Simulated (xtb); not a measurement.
# GFN1-xTB run of CH7GaO (SMILES C[OH+][GaH3-])

Wanted: the energy of CH7GaO. 

The calculation is run with xtb 6.7.1 later snapshot.

4 further runs of the same task are left out: 2 that didn't finish, 2 set aside as unsound or not needed.

**1. The molecule**

CH7GaO has 10 atoms, charge 0, and is taken as a singlet. SMILES: `C[OH+][GaH3-]`. The shape is that of a PBE0-D4/def2-TZVP optimisation.

Bond lengths: C1–O2 1.428 Å, O2–Ga3 2.150 Å, C1–H4 1.091 Å, C1–H5 1.092 Å, C1–H6 1.088 Å, O2–H7 0.962 Å, Ga3–H8 1.583 Å, Ga3–H9 1.574 Å, Ga3–H10 1.577 Å. Some angles: C1–O2–Ga3 116.7°, C1–O2–H7 110.0°, Ga3–O2–H7 109.2°, O2–C1–H4 110.1°, O2–C1–H5 111.0°, O2–C1–H6 106.4°, O2–Ga3–H8 96.4°, O2–Ga3–H9 97.4°, O2–Ga3–H10 95.3°, H4–C1–H5 110.6°.

**2. The energy at GFN1-xTB**

The input, struc.xyz:

```xyz
10

C     -1.055000     0.642900    -0.678000
O      0.339100     0.334800    -0.651200
Ga     1.067900    -0.694300     1.089600
H     -1.293600     1.225400    -1.569600
H     -1.658400    -0.266900    -0.641500
H     -1.254100     1.241400     0.208900
H      0.581100    -0.164200    -1.437200
H     -0.032900    -1.832300     1.095800
H      0.908000     0.494100     2.109800
H      2.481100    -1.032100     0.476500
```

Launch:

```console
$ xtb struc.xyz --gfn1 --iterations 12 | tee xtb.out
```

Output:

```text
* xtb version 6.7.1
[...]
[WARNING] Please study the warnings concerning your input carefully
-1- prog_main_parseArguments: The use of '--gfn1' is discouraged, please use '--gfn 1' next time
########################################################################
[...]
          :  # basis functions                  32          :
[...]
          :  # electrons                        20          :
[...]
          :  Hamiltonian                  GFN1-xTB          :
[...]
          :  net charge                          0          :
          :  unpaired electrons                  0          :
[...]
   *** convergence criteria satisfied after 10 iterations ***
[...]
         ::                     SUMMARY                     ::
         :::::::::::::::::::::::::::::::::::::::::::::::::::::
         :: total energy             -11.921582597159 Eh    ::
         :: gradient norm              0.015715690936 Eh/a0 ::
         :: HOMO-LUMO gap              6.773616260636 eV    ::
         ::.................................................::
         :: SCC energy               -12.008994848146 Eh    ::
         :: -> electrostatic           0.041333126181 Eh    ::
         :: repulsion energy           0.089704745867 Eh    ::
         :: dispersion energy         -0.002292494880 Eh    ::
         :: halogen bond corr.         0.000000000000 Eh    ::
         :: add. restraining           0.000000000000 Eh    ::
         :: total charge              -0.000000000000 e     ::
         :::::::::::::::::::::::::::::::::::::::::::::::::::::
[...]
        10        2.0000           -0.4241424             -11.5415 (HOMO)
        11                         -0.1752166              -4.7679 (LUMO)
[...]
     #   Z sym  total        # sym  WBO       # sym  WBO       # sym  WBO
 ---------------------------------------------------------------------------
     1   6      3.891 --     4      0.989     5      0.987     6      0.987
                             2      0.925
     2   8      2.180 --     1      0.925     7      0.856     3      0.348
     3  31      3.034 --     9      0.899    10      0.893     8      0.893
                             2      0.348
     4   1      1.012 --     1      0.989
     5   1      1.010 --     1      0.987
     6   1      1.009 --     1      0.987
     7   1      0.878 --     2      0.856
     8   1      0.977 --     3      0.893
     9   1      0.982 --     3      0.899
    10   1      0.981 --     3      0.893
 ---------------------------------------------------------------------------
[...]
          | TOTAL ENERGY              -11.921582597159 Eh   |
          | GRADIENT NORM               0.015715690936 Eh/α |
          | HOMO-LUMO GAP               6.773616260636 eV   |
           -------------------------------------------------
[...]
```

Standard error:

```text
normal termination of xtb
```

Wall time 0.017 s (1 thread of Arm Neoverse V2, shared host).

**3. Results**

At GFN1-xTB:

```
         quantity         value
     total energy  -11.92158 Eh
    dipole moment        5.24 D
      HOMO energy     -11.54 eV
      LUMO energy      -4.77 eV
    HOMO–LUMO gap       6.77 eV
dispersion energy  -6.02 kJ/mol
```
